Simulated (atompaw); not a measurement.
**A PAW (atompaw) potential for Al, from input to tests**

Task: generate the file, and judge it by its logarithmic derivatives, its ghosts and its cutoff.

Method: atompaw 4.2.0.5, PBE, scalar-relativistic.

## Step 1: Settings

The settings as typed:

| Property | Result |
| --- | --- |
| element | aluminium (Al, Z = 13) |
| type | PAW |
| frozen core | [Ne] |
| valence charge | 3 |
| reference configuration | 3s2 3p1 |
| partial waves | 3s (bound): rc 2.45 bohr; 3s channel at 1.3 Ry: rc 2.25 bohr; 3p (bound): rc 2.45 bohr; 3p channel at 1.15 Ry: rc 2.45 bohr |
| local potential | troulliermartins scheme with l = 2 at 0 Ry, radius 2.05 bohr |
| core correction | smooth core density matched at 1.35 bohr |
| augmentation charge | sinc compensation charge, radius 1.85 bohr; PAW radius 2.45 bohr; waves and projectors: custom polynom2 7 10 vanderbiltortho |

An earlier all-electron run gives the scale for the radii.

All-electron outer shells of the reference configuration (PBE, scalar-relativistic, ld1.x):

| shell | level (eV) | outermost node (bohr) | outermost maximum (bohr) |
| --- | --- | --- | --- |
| 2s | -108.17 | 0.16 | 0.50 |
| 2p | -69.64 | – | 0.43 |
| 3s | -7.75 | 0.80 | 2.09 |
| 3p | -2.71 | 0.82 | 2.64 |

## Step 2: The generation run

Input file Al.input:

```
Al 13
GGA-PBE scalarrelativistic loggrid 1500 logderivrange -3 5 201
3 3 0 0 0 0
3 1 1
0 0 0
c
c
v
c
v
1
2.45 1.85 2.05 1.35
y
1.3
n
y
1.15
n
custom polynom2 7 10 vanderbiltortho sinc
2 0 troulliermartins
2.45
2.25
2.45
2.45
PWSCFOUT
UPFDX 0.0125d0 UPFXMIN -7.d0 UPFZMESH 13.d0
END
```

Run with:

```console
$ atompaw < Al.input > Al.log
```

The output, the file Al (summary file):

```text
 Completed calculations for Al (AE)

 Exchange-correlation type: GGA, Perdew-Burke-Ernzerhof

 Radial integration grid is logarithmic 
 r0 =   6.0512684E-04 h =   7.8666489E-03   n =      1500 rmax =   8.0000000E+01

 Scalar relativistic calculation

 AEatom converged in  31 iterations
   nz     =  13.00
   delta  =       5.440530952873E-17

 All Electron Orbital energies:         
  n  l      occupancy      energy
  1  0      2.0000000E+00 -1.1106708E+02
  2  0      2.0000000E+00 -7.9499927E+00
  3  0      2.0000000E+00 -5.6982842E-01
  2  1      6.0000000E+00 -5.1186704E+00
  3  1      1.0000000E+00 -1.9933563E-01

 Total energy
   Total                    :     -485.36937290474447

 ---
 Completed calculations for Al (SC)

 Exchange-correlation type: GGA, Perdew-Burke-Ernzerhof

 Radial integration grid is logarithmic 
 r0 =   6.0512684E-04 h =   7.8666489E-03   n =      1500 rmax =   8.0000000E+01

 Scalar relativistic calculation

 SCatom converged in   1 iterations
   nz     =  13.00
   delta  =       1.586559051210E-17

 Valence Electron Orbital energies:         
  n  l      occupancy      energy
   3  0      2.0000000E+00 -5.6982842E-01
   3  1      1.0000000E+00 -1.9933563E-01

 Total energy
   Total                    :     -485.36937290458991
   Valence                  :      -39.22637731770865

 PAW parameters: 
       lmax =            1
         rc =    2.4518969135638415     
        irc =         1057
   rc_shape =    1.8616273671896579     
    rc_vloc =    2.0621498754188852     
    rc_core =    1.3588854834762489     
   Vloc: Norm-conserving Troullier-Martins with l= 2;e=   0.0000E+00
   Projector type: improved polynomial pseudization + Vanderbilt ortho.
   Sinc^2 compensation charge shape zeroed at   1.8616E+00

 Number of basis functions     4
 No.   n  nodes  l      Energy         Cp coeff         Occ
  1    3    2    0   -0.5698284E+00 -0.3135332E+03  0.2000000E+01
  2  999    3    0    0.1300000E+01 -0.1121673E+01  0.0000000E+00
  3    3    1    1   -0.1993356E+00  0.3605953E+02  0.1000000E+01
  4  999    2    1    0.1150000E+01  0.1366344E+01  0.0000000E+00

 Eigenvalues of overlap operator (in the basis of projectors):
    1        6.74571724E-03
    2        2.87515968E-01
    3        6.66947266E+02
    4        3.58024879E+04

 Orbital leakage outside PAW augmentation regions
   orb  is_core?  %out_of_sphere
   1 0    T           0.00
   2 0    T           0.01
   3 0    F          47.65
   2 1    T           0.03
   3 1    F          71.95

 Summary of PAW energies
   Total valence energy     :    -39.22638525150699
   Smooth energy            :      1.48272317165499
   One center               :    -40.70910842316198
   Smooth kinetic           :      1.16638984589155
   Vloc energy              :     -0.34599575745109
   Smooth exch-corr         :     -3.22260910189985
   One-center xc            :    -33.63934035795165
```

Run time: 2.2 s. Hardware: 1 thread of AMD EPYC 7R43, shared host.

Partial waves on a coarse radial grid (AE all-electron, PS pseudo):

```
r (bohr)    3p AE   3p PS
   0.094  -0.0670  0.0013
   0.188  -0.1541  0.0051
   0.283  -0.2040  0.0115
   0.377  -0.2133  0.0205
   0.471  -0.1923  0.0322
   0.565  -0.1516  0.0465
   0.660  -0.0987  0.0638
   0.754  -0.0406  0.0836
   0.848   0.0195  0.1062
   0.942   0.0789  0.1316
   1.037   0.1368  0.1598
   1.131   0.1907  0.1901
   1.225   0.2408  0.2226
   1.319   0.2869  0.2569
   1.413   0.3288  0.2924
   1.508   0.3672  0.3289
   1.602   0.4013  0.3649
   1.696   0.4317  0.3999
   1.790   0.4585  0.4330
   1.885   0.4818  0.4633
   1.979   0.5014  0.4896
   2.073   0.5177  0.5113
   2.167   0.5309  0.5283
   2.262   0.5413  0.5406
   2.356   0.5490  0.5489
   2.450   0.5542  0.5542
```

## Step 3: Does it scatter like the atom?

Taken from the files of the generation run. The phase is arctan(r·u′/u) with u = r·R, unwrapped, with energies in Ry. A pole is an energy at which the radial function vanishes at the test radius. The pseudo phase is shifted by a multiple of π to meet the all-electron one at the reference energy. Levels narrower than the energy grid can be missing from the poles. The last column is the largest difference on the grid between −1 and +1 Ry.

| channel | radius (bohr) | reference (Ry) | poles AE | poles PS | window around the reference with phases within 0.05 rad (Ry) | largest difference near zero (rad) |
| --- | --- | --- | --- | --- | --- | --- |
| s | 2.45 | -0.57 | 1.08 | 1.08 | below 4.1 | 0.000 |
| p | 2.45 | -0.20 | 1.91 | 1.90 | below 4.2 | 0.000 |

Phases (rad) along the scan:

```
E (Ry)    s AE    s PS    p AE    p PS
 -3.00   1.274   1.275   1.308   1.307
 -2.52   1.227   1.228   1.277   1.276
 -2.04   1.152   1.152   1.233   1.233
 -1.56   1.007   1.008   1.166   1.165
 -1.08   0.635   0.635   1.045   1.045
 -0.60  -0.414  -0.414   0.775   0.775
 -0.12  -1.164  -1.164   0.006   0.006
  0.36  -1.413  -1.413  -0.949  -0.949
  0.84  -1.531  -1.531  -1.313  -1.313
  1.32  -1.605  -1.605  -1.467  -1.467
  1.80  -1.664  -1.664  -1.555  -1.556
  2.28  -1.721  -1.720  -1.620  -1.621
  2.76  -1.786  -1.785  -1.677  -1.679
  3.24  -1.878  -1.873  -1.737  -1.743
  3.72  -2.035  -2.019  -1.814  -1.830
  4.20  -2.390  -2.329  -1.936  -1.990
  4.68  -3.273  -3.087  -2.188  -2.442
```

## Step 4: Cutoff and ghost test in a Bessel basis

This step uses the generator's waves and projectors in a separate script. Basis: spherical Bessel functions vanishing at 20 bohr, q² up to the cutoff; potential fixed at the reference.

All-electron valence levels (Ry): 3s -0.5698, 3p -0.1993. The lowest levels of each channel (Ry) by cutoff; the last column sums, over occupied levels, occupation times the distance from the level at 400 Ry. A positive value at high cutoff is not a bound level.

```
cutoff (Ry)     s #1     s #2     p #1    d #1    f #1  Σ f·Δε (mRy)
          6  -0.5707  -0.0234  -0.1913  0.0455  0.1021           9.9
          8  -2.5572  -0.5692  -0.1950  0.0454  0.1021           5.7
         10  -4.5339  -0.5692  -0.1975  0.0453  0.1021           3.1
         12  -6.2156  -0.5694  -0.1986  0.0453  0.1021           1.6
         15  -7.5464  -0.5696  -0.1989  0.0452  0.1021           0.8
         18  -8.8126  -0.5698  -0.1990  0.0452  0.1021           0.5
         21  -9.2053  -0.5698  -0.1991  0.0452  0.1021           0.3
        400  -9.4032  -0.5698  -0.1993  0.0452  0.1021           0.0
```

The sum stays within 10 mRy from 6 Ry or less and within 1 mRy from 15 Ry. The sum leaves out empty levels, which can need more. Ghost test: ghost state, bound below the all-electron valence or empty levels of the same l: s at -127.9 eV.

## Step 5: Outcome

| quantity | value |
| --- | --- |
| cutoffs for 10 and 1 mRy, occupied levels | 6 Ry or less and 15 Ry |
| bound ghosts | s at -127.94 eV |
| largest phase difference near zero energy, channels read | 0.000 rad |
| lowest eigenvalue of the overlap (Bessel basis) | 0.286 (s) |
| share of valence orbitals outside the PAW sphere | 3s 48 %, 3p 72 % |
| UPF file | written |

What this shows: A bound ghost (s) makes it unfit for use: electrons can fall into a state that the atom doesn't have. The potential is soft on the atom: the looser tolerance needs 6 Ry or less. The slowest occupied level is 3p: taken alone it needs 12 Ry to come within 1 mRy, against 6 Ry or less for 3s. Near zero energy the phases of the channels with partial waves agree within 0.001 rad.
